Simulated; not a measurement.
# SbW3: a trial structure relaxed, part 2 of 3

Where does SbW3 go from the start given, Na3As type (P6_3/mmc, No. 194)?

DFT PBE, scalar-relativistic, plane waves, PAW. The steps go on from the part before.

**3. A loose first relaxation**


input.yaml: that of step 2 with these lines changed.

```diff
@@ -27 +27,6 @@
   eigenvalues: true
+relax:
+  adjacent_minimum: "off"
+  f_tol: 0.04
+  max_steps: 70
+  cell: { stress_tol: 0.4 }
```

The run is started by

```bash
$ dft run input.yaml --threads 1 --pin off --max-ram 2560MiB --backend cpu --events-out ev --progress --plain --runs-dir out
```

Output:

```text
Warning: RAYON_NUM_THREADS=1 ignored (pool sized by the plan → 1); use --threads N
Engine: dft, x86_64-unknown-linux-gnu
Pseudopotentials: kind: paw
Pseudopotential: Sb, paw, valence charge 15, recommended cutoff 420 eV (normal), Sb.paw
Pseudopotential: W, paw, valence charge 14, recommended cutoff 420 eV (normal), W.paw
Functional definition: PBE
  parameter kappa = 0.804
  parameter beta = 0.06672455060314922
  exchange = pbe_x(kappa = kappa, mu = beta*pi^2/3)
  correlation = pbe_c(beta = beta)
Crystal: 8 atoms, lattice volume = 175.676 Å³
Basis set: ecut = 420 eV, 3431 PW (Γ), exchange–correlation on 72×72×120 points (8 copies of the dense FFT grid, shifted against one another)
Bands: 69, of which v1, the nominal top of the filled ones, is band 57 counted from 1 (56 counted from 0)
Symmetry: 24 space group operations
Space group: P63/mmc (ITA 194), of the structure as read, at distance tolerance 5.6e-5 Å
k-points: 14 of 72
Non-local potential: Sb, projectors of the file, l = 0: 2, l = 1: 2, l = 2: 2, l = 3: 2
Non-local potential: W, projectors of the file, l = 0: 3, l = 1: 2, l = 2: 2, l = 3: 1
PAW form: soft (Blöchl's): semilocal exchange-correlation on the pseudo side does not see the compensation charge
PAW one-centre angular grid: Sb, 590 points (default); XC on 64 Gauss nodes
PAW one-centre angular grid: W, 590 points (default); XC on 64 Gauss nodes
Initial density: superposition of atomic densities (neutral atoms: chi_scale 0, normalization atom), corrected by the library's trained network
Initial wavefunctions: pseudopotential atomic-orbital guess
Functional: x = pbe(κ = 0.804, μ = 0.2195149727645171), c = pbe(β = 0.06672455060314922)
SCF iter   1: F=—  HF=-75265.651678 eV  |F-HF|=—  |Δ(HF+E_count)|=         —  Δρ=6.93e-3  dr2=1.37e-1  ethr=1.77e-3  ⟨swp⟩=6.1  Hψ=3695  notcnv=0
preconditioner: auto → Kerker (q_TF=auto, 2.539 Å⁻¹)  [metal: Δε(μ)=0.031 eV  Ē_g=4.331 eV  σ=0.100 eV  W_gap=0.17  n_scr=36 (ndim 8)  ℏωp=19.0 eV  f_vac=0.000  D(μ)=13.87/eV (n_scr^D=148)]
SCF iter   2: F=—  HF=-75265.637082 eV  |F-HF|=—  |Δ(HF+E_count)|=   1.46e-2  Δρ=3.65e-3  dr2=3.67e-2  ethr=1.20e-4  ⟨swp⟩=1.1  Hψ=1122  notcnv=0  defer=2
SCF iter   3: F=—  HF=-75265.631843 eV  |F-HF|=—  |Δ(HF+E_count)|=   5.24e-3  Δρ=6.49e-4  dr2=1.06e-3  ethr=3.22e-5  ⟨swp⟩=2.0  Hψ=1216  notcnv=0  defer=2
SCF iter   4: F=—  HF=-75265.631715 eV  |F-HF|=—  |Δ(HF+E_count)|=   1.28e-4  Δρ=1.66e-4  dr2=1.01e-4  ethr=9.26e-7  ⟨swp⟩=2.0  Hψ=1245  notcnv=0  defer=2
SCF iter   5: F=—  HF=-75265.631703 eV  |F-HF|=—  |Δ(HF+E_count)|=   1.16e-5  Δρ=6.80e-5  dr2=1.34e-5  ethr=8.83e-8  ⟨swp⟩=2.4  Hψ=1306  notcnv=0  defer=2
SCF iter   6: F=—  HF=-75265.631507 eV  |F-HF|=—  |Δ(HF+E_count)|=   1.97e-4  Δρ=2.05e-5  dr2=1.19e-6  ethr=1.18e-8  ⟨swp⟩=2.0  Hψ=1286  notcnv=0  defer=2
SCF iter   7: F=-75265.631507 eV  HF=-75265.631507 eV  |F-HF|=6.14e-9  |Δ(HF+E_count)|=   7.65e-8  Δρ=4.68e-6  dr2=3.97e-8  ethr=8.77e-11  ⟨swp⟩=8.5  Hψ=4125  notcnv=0
SCF 1 converged in 7 iterations: F = -75265.631507 eV  dr2 = 3.97e-8
relax step   1: F+E_penalty+E_count = -75265.63150656 eV  Δ(F+E_penalty+E_count) = +0.000e0 eV  max|allowed force component| = 7.209e-1 eV/Å  Δτ_max = 0.0000 Å  P = -24.057 GPa  Ω = 175.676 Å³  (7 SCF iters, dr2 threshold 1.00e-7 eV, accepted)
Crystal: 8 atoms, lattice volume = 155.119 Å³
Basis set: ecut = 420 eV, 3045 PW (Γ), exchange–correlation on 72×72×120 points (8 copies of the dense FFT grid, shifted against one another)
Initial density: handed on by an earlier stage of this run
Initial wavefunctions: those handed on with the density
iter 1 solved again at ethr=9.06e-5 eV; its pass at ethr=3.10e-3 eV (dr2=1.03e-1 eV) is discarded
SCF iter   1: F=—  HF=-75268.032868 eV  |F-HF|=—  |Δ(HF+E_count)|=         —  Δρ=6.97e-3  dr2=1.03e-1  ethr=9.06e-5  ⟨swp⟩=1.0  Hψ=5131  notcnv=0
preconditioner: auto → Kerker (q_TF=auto, 2.592 Å⁻¹)  [metal: Δε(μ)=0.008 eV  Ē_g=4.923 eV  σ=0.100 eV  W_gap=0.05  n_scr=36 (ndim 8)  ℏωp=20.2 eV  f_vac=0.000  D(μ)=11.18/eV (n_scr^D=134)]
SCF iter   2: F=—  HF=-75268.018004 eV  |F-HF|=—  |Δ(HF+E_count)|=   1.49e-2  Δρ=4.14e-3  dr2=3.90e-2  ethr=9.06e-5  ⟨swp⟩=1.0  Hψ=966  notcnv=0
SCF iter   3: F=—  HF=-75268.008546 eV  |F-HF|=—  |Δ(HF+E_count)|=   9.46e-3  Δρ=5.83e-4  dr2=6.68e-4  ethr=3.42e-5  ⟨swp⟩=2.0  Hψ=1272  notcnv=0
SCF iter   4: F=—  HF=-75268.008278 eV  |F-HF|=—  |Δ(HF+E_count)|=   2.68e-4  Δρ=1.45e-4  dr2=6.95e-5  ethr=5.86e-7  ⟨swp⟩=2.1  Hψ=1302  notcnv=0
SCF iter   5: F=—  HF=-75268.008264 eV  |F-HF|=—  |Δ(HF+E_count)|=   1.44e-5  Δρ=4.52e-5  dr2=5.00e-6  ethr=6.10e-8  ⟨swp⟩=2.0  Hψ=1243  notcnv=0
SCF iter   6: F=-75268.008263 eV  HF=-75268.008263 eV  |F-HF|=2.45e-7  |Δ(HF+E_count)|=   8.57e-7  Δρ=1.23e-5  dr2=3.75e-7  ethr=7.02e-10  ⟨swp⟩=7.2  Hψ=3968  notcnv=0
SCF 2 converged in 6 iterations: F = -75268.008263 eV  dr2 = 3.75e-7
relax step   2: F+E_penalty+E_count = -75268.00826277 eV  Δ(F+E_penalty+E_count) = -2.377e0 eV  max|allowed force component| = 3.136e-1 eV/Å  Δτ_max = 0.0280 Å  P = -8.964 GPa  Ω = 155.119 Å³  energy of the carried Pulay correction = +6.188e-3 eV  (6 SCF iters, dr2 threshold 8.00e-7 eV, accepted)
Crystal: 8 atoms, lattice volume = 144.858 Å³
Basis set: ecut = 420 eV, 2793 PW (Γ), exchange–correlation on 72×72×120 points (8 copies of the dense FFT grid, shifted against one another)
iter 1 solved again at ethr=1.19e-4 eV; its pass at ethr=3.10e-3 eV (dr2=1.36e-1 eV) is discarded
SCF iter   1: F=—  HF=-75268.236423 eV  |F-HF|=—  |Δ(HF+E_count)|=         —  Δρ=7.04e-3  dr2=1.37e-1  ethr=1.19e-4  ⟨swp⟩=1.5  Hψ=4501  notcnv=0
preconditioner: auto → Kerker (q_TF=auto, 2.622 Å⁻¹)  [metal: Δε(μ)=0.020 eV  Ē_g=5.343 eV  σ=0.100 eV  W_gap=0.11  n_scr=36 (ndim 8)  ℏωp=20.9 eV  f_vac=0.000  D(μ)=11.37/eV (n_scr^D=134)]
SCF iter   2: F=—  HF=-75268.220114 eV  |F-HF|=—  |Δ(HF+E_count)|=   1.63e-2  Δρ=3.99e-3  dr2=4.41e-2  ethr=1.19e-4  ⟨swp⟩=1.0  Hψ=966  notcnv=0
SCF iter   3: F=—  HF=-75268.211167 eV  |F-HF|=—  |Δ(HF+E_count)|=   8.95e-3  Δρ=4.94e-4  dr2=4.23e-4  ethr=3.87e-5  ⟨swp⟩=2.0  Hψ=1246  notcnv=0
SCF iter   4: F=—  HF=-75268.210946 eV  |F-HF|=—  |Δ(HF+E_count)|=   2.21e-4  Δρ=1.20e-4  dr2=3.73e-5  ethr=3.71e-7  ⟨swp⟩=2.1  Hψ=1645  notcnv=0
SCF iter   5: F=—  HF=-75268.210936 eV  |F-HF|=—  |Δ(HF+E_count)|=   9.71e-6  Δρ=3.28e-5  dr2=2.60e-6  ethr=3.27e-8  ⟨swp⟩=2.0  Hψ=1255  notcnv=0
SCF iter   6: F=-75268.210936 eV  HF=-75268.210936 eV  |F-HF|=3.65e-8  |Δ(HF+E_count)|=   4.92e-7  Δρ=7.34e-6  dr2=9.63e-8  ethr=7.02e-10  ⟨swp⟩=7.1  Hψ=3794  notcnv=0
SCF 3 converged in 6 iterations: F = -75268.210936 eV  dr2 = 9.63e-8
relax step   3: F+E_penalty+E_count = -75268.21093578 eV  Δ(F+E_penalty+E_count) = -2.027e-1 eV  max|allowed force component| = 2.598e-1 eV/Å  Δτ_max = 0.0233 Å  P = +4.947 GPa  Ω = 144.858 Å³  energy of the carried Pulay correction = +9.575e-3 eV  (6 SCF iters, dr2 threshold 8.00e-7 eV, accepted)
Crystal: 8 atoms, lattice volume = 148.281 Å³
Basis set: ecut = 420 eV, 2937 PW (Γ), exchange–correlation on 72×72×120 points (8 copies of the dense FFT grid, shifted against one another)
iter 1 solved again at ethr=9.27e-6 eV; its pass at ethr=3.10e-3 eV (dr2=1.06e-2 eV) is discarded
SCF iter   1: F=—  HF=-75268.266304 eV  |F-HF|=—  |Δ(HF+E_count)|=         —  Δρ=2.12e-3  dr2=1.05e-2  ethr=9.27e-6  ⟨swp⟩=1.5  Hψ=4130  notcnv=0
preconditioner: auto → Kerker (q_TF=auto, 2.611 Å⁻¹)  [metal: Δε(μ)=0.027 eV  Ē_g=5.212 eV  σ=0.100 eV  W_gap=0.15  n_scr=36 (ndim 8)  ℏωp=20.7 eV  f_vac=0.000  D(μ)=10.12/eV (n_scr^D=110)]
SCF iter   2: F=—  HF=-75268.264575 eV  |F-HF|=—  |Δ(HF+E_count)|=   1.73e-3  Δρ=1.24e-3  dr2=3.95e-3  ethr=9.25e-6  ⟨swp⟩=1.0  Hψ=966  notcnv=0
SCF iter   3: F=—  HF=-75268.263490 eV  |F-HF|=—  |Δ(HF+E_count)|=   1.09e-3  Δρ=1.73e-4  dr2=5.71e-5  ethr=3.46e-6  ⟨swp⟩=2.0  Hψ=1275  notcnv=0
SCF iter   4: F=—  HF=-75268.263329 eV  |F-HF|=—  |Δ(HF+E_count)|=   1.61e-4  Δρ=4.35e-5  dr2=5.40e-6  ethr=5.01e-8  ⟨swp⟩=2.1  Hψ=1456  notcnv=0
iter 5 did not close the SCF: its close was put off for the readings that it lacked (scf_convergence_deferred on its scf_iter line)
SCF iter   5: F=-75268.263328 eV  HF=-75268.263328 eV  |F-HF|=2.22e-7  |Δ(HF+E_count)|=   1.31e-6  Δρ=1.35e-5  dr2=4.08e-7  ethr=4.73e-9  ⟨swp⟩=2.0  Hψ=1291  notcnv=0
SCF iter   6: F=-75268.263328 eV  HF=-75268.263328 eV  |F-HF|=3.07e-8  |Δ(HF+E_count)|=   1.17e-7  Δρ=4.45e-6  dr2=5.07e-8  ethr=3.58e-10  ⟨swp⟩=3.1  Hψ=3441  notcnv=0
SCF 4 converged in 6 iterations: F = -75268.263328 eV  dr2 = 5.07e-8
relax step   4: F+E_penalty+E_count = -75268.26332801 eV  Δ(F+E_penalty+E_count) = -5.239e-2 eV  max|allowed force component| = 1.647e-2 eV/Å  Δτ_max = 0.0105 Å  P = -0.306 GPa  Ω = 148.281 Å³  energy of the carried Pulay correction = +8.421e-3 eV  (6 SCF iters, dr2 threshold 8.00e-7 eV, accepted)
Crystal: 8 atoms, lattice volume = 148.054 Å³
iter 1 solved again at ethr=3.72e-7 eV; its pass at ethr=3.10e-3 eV (dr2=4.24e-4 eV) is discarded
SCF iter   1: F=—  HF=-75268.264017 eV  |F-HF|=—  |Δ(HF+E_count)|=         —  Δρ=3.52e-4  dr2=4.27e-4  ethr=3.72e-7  ⟨swp⟩=2.3  Hψ=4085  notcnv=0
preconditioner: auto → Kerker (q_TF=auto, 2.612 Å⁻¹)  [metal: Δε(μ)=0.018 eV  Ē_g=5.214 eV  σ=0.100 eV  W_gap=0.10  n_scr=36 (ndim 8)  ℏωp=20.7 eV  f_vac=0.000  D(μ)=10.27/eV (n_scr^D=110)]
SCF iter   2: F=—  HF=-75268.263979 eV  |F-HF|=—  |Δ(HF+E_count)|=   3.79e-5  Δρ=1.90e-4  dr2=1.21e-4  ethr=3.72e-7  ⟨swp⟩=1.0  Hψ=966  notcnv=0
SCF iter   3: F=—  HF=-75268.263961 eV  |F-HF|=—  |Δ(HF+E_count)|=   1.88e-5  Δρ=2.42e-5  dr2=1.66e-6  ethr=1.06e-7  ⟨swp⟩=1.9  Hψ=1056  notcnv=0
iter 4 did not close the SCF: its close was put off for the readings that it lacked (scf_convergence_deferred on its scf_iter line)
SCF iter   4: F=-75268.263960 eV  HF=-75268.263960 eV  |F-HF|=3.37e-8  |Δ(HF+E_count)|=   5.05e-7  Δρ=5.72e-6  dr2=5.60e-8  ethr=1.46e-9  ⟨swp⟩=2.0  Hψ=1283  notcnv=0
iter 5 did not close the SCF: its close was put off for the readings that it lacked (scf_convergence_deferred on its scf_iter line)
SCF iter   5: F=-75268.263960 eV  HF=-75268.263960 eV  |F-HF|=4.90e-9  |Δ(HF+E_count)|=   1.48e-8  Δρ=1.95e-6  dr2=8.74e-9  ethr=4.92e-11  ⟨swp⟩=2.0  Hψ=1441  notcnv=0
SCF iter   6: F=-75268.263960 eV  HF=-75268.263960 eV  |F-HF|=4.37e-10  |Δ(HF+E_count)|=   1.03e-9  Δρ=5.78e-7  dr2=8.11e-10  ethr=7.67e-12  ⟨swp⟩=1.0  Hψ=2439  notcnv=0
SCF 5 converged in 6 iterations: F = -75268.263960 eV  dr2 = 8.11e-10
relax step   5: F+E_penalty+E_count = -75268.26396017 eV  Δ(F+E_penalty+E_count) = -6.322e-4 eV  max|allowed force component| = 1.240e-3 eV/Å  Δτ_max = 0.0002 Å  P = -0.021 GPa  Ω = 148.054 Å³  energy of the carried Pulay correction = +8.497e-3 eV  (6 SCF iters, dr2 threshold 5.97e-7 eV, accepted)
Basis set: ecut = 420 eV, 2937 PW (Γ), exchange–correlation on 64×64×108 points (8 copies of the dense FFT grid, shifted against one another)
Initial wavefunctions: pseudopotential atomic-orbital guess (no wavefunctions were taken with the density)
iter 1 solved again at ethr=2.93e-8 eV; its pass at ethr=3.10e-3 eV (dr2=3.35e-5 eV) is discarded
SCF iter   1: F=—  HF=-75268.255787 eV  |F-HF|=—  |Δ(HF+E_count)|=         —  Δρ=3.20e-4  dr2=2.02e-5  ethr=2.93e-8  ⟨swp⟩=4.0  Hψ=6809  notcnv=0
preconditioner: auto → Kerker (q_TF=auto, 2.612 Å⁻¹)  [metal: Δε(μ)=0.042 eV  Ē_g=5.221 eV  σ=0.100 eV  W_gap=0.22  n_scr=36 (ndim 8)  ℏωp=20.7 eV  f_vac=0.000  D(μ)=10.24/eV (n_scr^D=110)]
SCF iter   2: F=—  HF=-75268.255834 eV  |F-HF|=—  |Δ(HF+E_count)|=   4.73e-5  Δρ=1.71e-4  dr2=5.66e-6  ethr=1.77e-8  ⟨swp⟩=1.0  Hψ=966  notcnv=0
SCF iter   3: F=—  HF=-75268.255840 eV  |F-HF|=—  |Δ(HF+E_count)|=   5.49e-6  Δρ=6.95e-6  dr2=2.61e-8  ethr=4.97e-9  ⟨swp⟩=2.5  Hψ=1691  notcnv=0
iter 4 did not close the SCF: its close was put off for the readings that it lacked (scf_convergence_deferred on its scf_iter line)
SCF iter   4: F=-75268.255840 eV  HF=-75268.255840 eV  |F-HF|=1.37e-9  |Δ(HF+E_count)|=   6.32e-9  Δρ=1.60e-6  dr2=3.11e-9  ethr=2.29e-11  ⟨swp⟩=2.0  Hψ=1237  notcnv=0
iter 5 did not close the SCF: its close was put off for the readings that it lacked (scf_convergence_deferred on its scf_iter line)
SCF iter   5: F=-75268.255840 eV  HF=-75268.255840 eV  |F-HF|=8.73e-11  |Δ(HF+E_count)|=  6.84e-10  Δρ=2.58e-7  dr2=1.10e-10  ethr=2.73e-12  ⟨swp⟩=2.0  Hψ=1416  notcnv=0
SCF iter   6: F=-75268.255840 eV  HF=-75268.255840 eV  |F-HF|=1.46e-11  |Δ(HF+E_count)|=  1.46e-11  Δρ=9.19e-8  dr2=2.09e-11  ethr=1.00e-12  ⟨swp⟩=2.4  Hψ=2268  notcnv=0
SCF 6 converged in 6 iterations: F = -75268.255840 eV  dr2 = 2.09e-11
relax step   6: F+E_penalty+E_count = -75268.25583978 eV  Δ(F+E_penalty+E_count) = +8.120e-3 eV  max|allowed force component| = 1.173e-3 eV/Å  Δτ_max = 0.0000 Å  P = -0.032 GPa  Ω = 148.054 Å³  stress off target by 5.18e-2 GPa  SCF on the basis re-selected at this cell (its energy is not comparable with the rows above)  (6 SCF iters)
basis re-selected at this cell: Δ(F+E_penalty+E_count) = +8.120e-3 eV, ΔP = -0.011 GPa vs the last step (what re-selecting the basis moved, of the pressure what is left beyond the Pulay correction that the steps carried, after the strain that the cell walked since its last selection, with what the two solves' SCF thresholds leave and, on support functions, any second-order correction that the steps lacked; it is no measure of the basis error at this ecutwfc). The dense FFT grid was sized anew with the basis: this SCF ran on 32×32×54 points, the steps before it on 36×36×60, so part of this shift can come from that change (see relax.cell in the input reference). This SCF's stress stands 5.18e-2 GPa from its target on what of the cell is left free (relax.cell.stress_tol is 4.00e-1 GPa) and its largest allowed force component is 1.17e-3 eV/Å (relax.f_tol is 4.00e-2 eV/Å): within both
SCF converged after 6 iterations
Free energy (F): -75268.255840 eV
Harris-Foulkes:  -75268.255840 eV  (|F-HF|=1.46e-11)
Internal energy: -75268.204643 eV  (E = F + TS)
E sigma→0 (E₀):  -75268.230241 eV
Entropy (-TS):   -0.051197 eV (-6.400 meV/atom)
Fermi energy:    19.053908 eV
--- Per-component energies (eV) ---
  E_band       = -883.367432
  E_kinetic    = 3115.963775
  E_local      = -7016.921136  (includes V_loc(G=0)·N_el)
  E_nonlocal   = 744.866665
  E_hartree    = 2824.489037
  E_xc         = -1874.143787
  E_vxc        = -1620.253273  (∫ρ·V_xc dr)
  E_paw        = -60536.383885  (= ΣΔE_a)
  E_vpaw       = -1756.000916  (= ΣTr[D̂ρ^β])
  E_aug_tail   = -0.000360  (compensation charges beyond the density's cutoff)
  E_ewald      = -12526.074953
  E_smearing   = -0.051197  (= −TS)
  E_closure    = 0.000000  (closes the sum)
  Σ components = -75268.255840   (vs F -75268.255840, Δ=0.00e0)
--- Forces (eV/Å), atoms counted from 1 ---
  atom   1  Sb     0.00000000     0.00000000     0.00000000
  atom   2  Sb    -0.00000000    -0.00000000    -0.00000000
  atom   3  W     -0.00000000     0.00000000     0.00000000
  atom   4  W      0.00000000    -0.00000000    -0.00000000
  atom   5  W      0.00000000     0.00000000    -0.00117281
  atom   6  W      0.00000000    -0.00000000    -0.00117281
  atom   7  W      0.00000000     0.00000000     0.00117281
  atom   8  W     -0.00000000    -0.00000000     0.00117281
  max |Σ_I F_I| component: 1.88e-17 eV/Å
--- Stress (GPa, compression-positive) ---
       -0.051835      -0.000000      -0.000000
       -0.000000      -0.051835       0.000000
       -0.000000       0.000000       0.008847
  P = ⅓ Tr σ = -0.0316 GPa (-0.316 kbar)
--- Band table (eV; the first three rows and the last of 14) ---
  k-point 0: bands = ["-55.2503", "-55.2325", "-55.1964", "-55.1899", "-55.1695", "-55.1453", "-19.9400", "-19.8806", "-19.6765", "-19.6765", "-19.5974", "-19.5974", "-19.5262", "-19.5164", "-19.4831", "-19.4831", "-19.3697", "-19.3697", "-19.3101", "-19.3101", "-19.2796", "-19.2796", "-19.1203", "-19.0498", "-10.6813", "-10.6652", "-10.6510", "-10.6510", "-10.6509", "-10.6509", "-10.6184", "-10.6184", "-10.6143", "-10.6143", "6.2485", "7.3463", "12.1161", "12.8366", "12.8366", "13.7112", "13.7112", "14.3469", "15.0835", "15.3079", "15.5299", "15.5299", "15.7010", "15.7010", "16.3310", "16.3310", "16.8870", "16.8870", "18.0121", "19.2737", "19.6018", "19.6088", "19.6088", "19.6923", "19.7084", "19.7084", "19.8606", "19.8606", "20.0445", "20.0445", "21.1131", "21.1723", "21.1723", "22.2480", "22.6626"]
  k-point 1: bands = ["-55.2421", "-55.2421", "-55.1947", "-55.1947", "-55.1552", "-55.1552", "-19.9052", "-19.9052", "-19.6455", "-19.6455", "-19.6455", "-19.6455", "-19.5207", "-19.5207", "-19.4228", "-19.4228", "-19.4228", "-19.4228", "-19.2898", "-19.2898", "-19.2898", "-19.2898", "-19.0924", "-19.0924", "-10.6703", "-10.6703", "-10.6510", "-10.6510", "-10.6510", "-10.6510", "-10.6163", "-10.6163", "-10.6163", "-10.6163", "6.7789", "6.7789", "12.6877", "12.6877", "13.2223", "13.2223", "13.2223", "13.2223", "15.7386", "15.7386", "15.7961", "15.7961", "15.7961", "15.7961", "16.3640", "16.3640", "16.3640", "16.3640", "18.5727", "18.5727", "19.6399", "19.6399", "19.6399", "19.6399", "19.7458", "19.7458", "20.6275", "20.6275", "20.6275", "20.6275", "21.0225", "21.0225", "21.0225", "21.0225", "22.5558"]
  k-point 2: bands = ["-55.2471", "-55.2309", "-55.1982", "-55.1929", "-55.1681", "-55.1467", "-19.9491", "-19.8965", "-19.6914", "-19.6625", "-19.5976", "-19.5674", "-19.5598", "-19.5394", "-19.4878", "-19.4359", "-19.3658", "-19.3599", "-19.3108", "-19.3058", "-19.3043", "-19.2729", "-19.1075", "-19.0526", "-10.6789", "-10.6683", "-10.6555", "-10.6532", "-10.6531", "-10.6520", "-10.6183", "-10.6182", "-10.6144", "-10.6141", "6.4902", "7.4757", "12.2610", "12.4960", "13.0268", "13.0328", "13.9167", "14.2878", "15.4921", "15.5386", "15.6632", "15.7895", "15.8420", "15.8891", "16.2877", "16.4856", "16.6528", "16.8960", "18.0593", "18.4355", "18.4821", "19.0548", "19.1281", "19.1712", "19.8176", "19.8533", "19.9398", "19.9916", "20.4969", "20.7988", "20.9422", "21.0244", "21.3517", "21.7860", "22.1612"]
  k-point 13: bands = ["-55.2267", "-55.2267", "-55.2077", "-55.2077", "-55.1574", "-55.1574", "-19.9486", "-19.9486", "-19.6888", "-19.6888", "-19.6367", "-19.6367", "-19.4955", "-19.4955", "-19.4434", "-19.4434", "-19.3707", "-19.3707", "-19.2945", "-19.2945", "-19.2798", "-19.2798", "-19.0783", "-19.0783", "-10.6695", "-10.6695", "-10.6653", "-10.6653", "-10.6629", "-10.6629", "-10.6178", "-10.6178", "-10.6138", "-10.6138", "7.8245", "7.8245", "12.1725", "12.1725", "12.4452", "12.4452", "14.5041", "14.5041", "14.9425", "14.9425", "15.6498", "15.6498", "16.6351", "16.6351", "16.8432", "16.8432", "16.8649", "16.8649", "17.5841", "17.5841", "18.0897", "18.0897", "18.9433", "18.9433", "19.1240", "19.1240", "19.8509", "19.8509", "20.1258", "20.1258", "20.4517", "20.4517", "20.9073", "20.9073", "21.4744"]
--- Relaxed structure (5 steps of the walk, 5 accepted, 1 SCFs on fresh bases) ---
  F+E_penalty+E_count = -75268.25583978 eV   max|allowed force component| = 1.173e-3 eV/Å   (the final SCF, on the basis selected at the relaxed cell)
  cell:  # Å, volume = 148.0542 Å³
    - [4.658264808812482, -2.7563820251808385e-11, -3.495071172241918e-36]
    - [-2.3291324043823702, 4.034175662000453, 8.250426893703854e-34]
    - [0.0, 1.648613419763194e-33, 7.878466787266552]
  atoms:
    - { symbol: Sb, position: [0.33333333333333337, 0.6666666666666667, 0.24999999999999997] }
    - { symbol: Sb, position: [0.6666666666666666, 0.33333333333333326, 0.7499999999999998] }
    - { symbol: W, position: [-2.150432306092336e-34, 4.745996393925731e-34, 0.24999999999999997] }
    - { symbol: W, position: [1.0620390763593583e-33, -4.97866655225013e-34, 0.7499999999999998] }
    - { symbol: W, position: [0.33333333333333337, 0.6666666666666667, 0.5881146242727833] }
    - { symbol: W, position: [0.6666666666666666, 0.33333333333333326, 0.08811462427278322] }
    - { symbol: W, position: [0.33333333333333337, 0.6666666666666667, 0.9118853757272165] }
    - { symbol: W, position: [0.6666666666666666, 0.33333333333333326, 0.4118853757272167] }
```

Wall time 57 s (1 thread of Intel Xeon Platinum 8488C (Sapphire Rapids), shared host); peak memory 0.55 GiB.

The steps of the relaxation:

```csv
step,E - E(step 1) (eV/cell),largest force component (eV/Å),pressure (GPa),volume (Å³)
1,0.0000,0.7209,-24.06,175.68
2,-2.3768,0.3136,-8.96,155.12
3,-2.5794,0.2598,4.95,144.86
4,-2.6318,0.0165,-0.31,148.28
5,-2.6325,0.0012,-0.02,148.05
6,-2.6243,0.0012,-0.03,148.05
```

Step 1 is the start. Step 6 repeats the geometry before it on a plane-wave basis chosen anew for that cell, so its energy need not be comparable with the rows above.

|  | before | after | change |
| --- | --- | --- | --- |
| a (Å) | 4.879 | 4.658 | -4.5 % |
| b (Å) | 4.879 | 4.658 | -4.5 % |
| c (Å) | 8.523 | 7.878 | -7.6 % |
| volume (Å³/atom) | 21.96 | 18.51 | -15.7 % |
| shortest distance (Å) | 2.817 | 2.551 | -9.4 % |
| space group (0.01 Å) | P6_3/mmc | P6_3/mmc | same |

Forces and stress were held to the start's 24 operations: a distortion of lower symmetry was not tested.

(Part 2 of 3 ends here.)
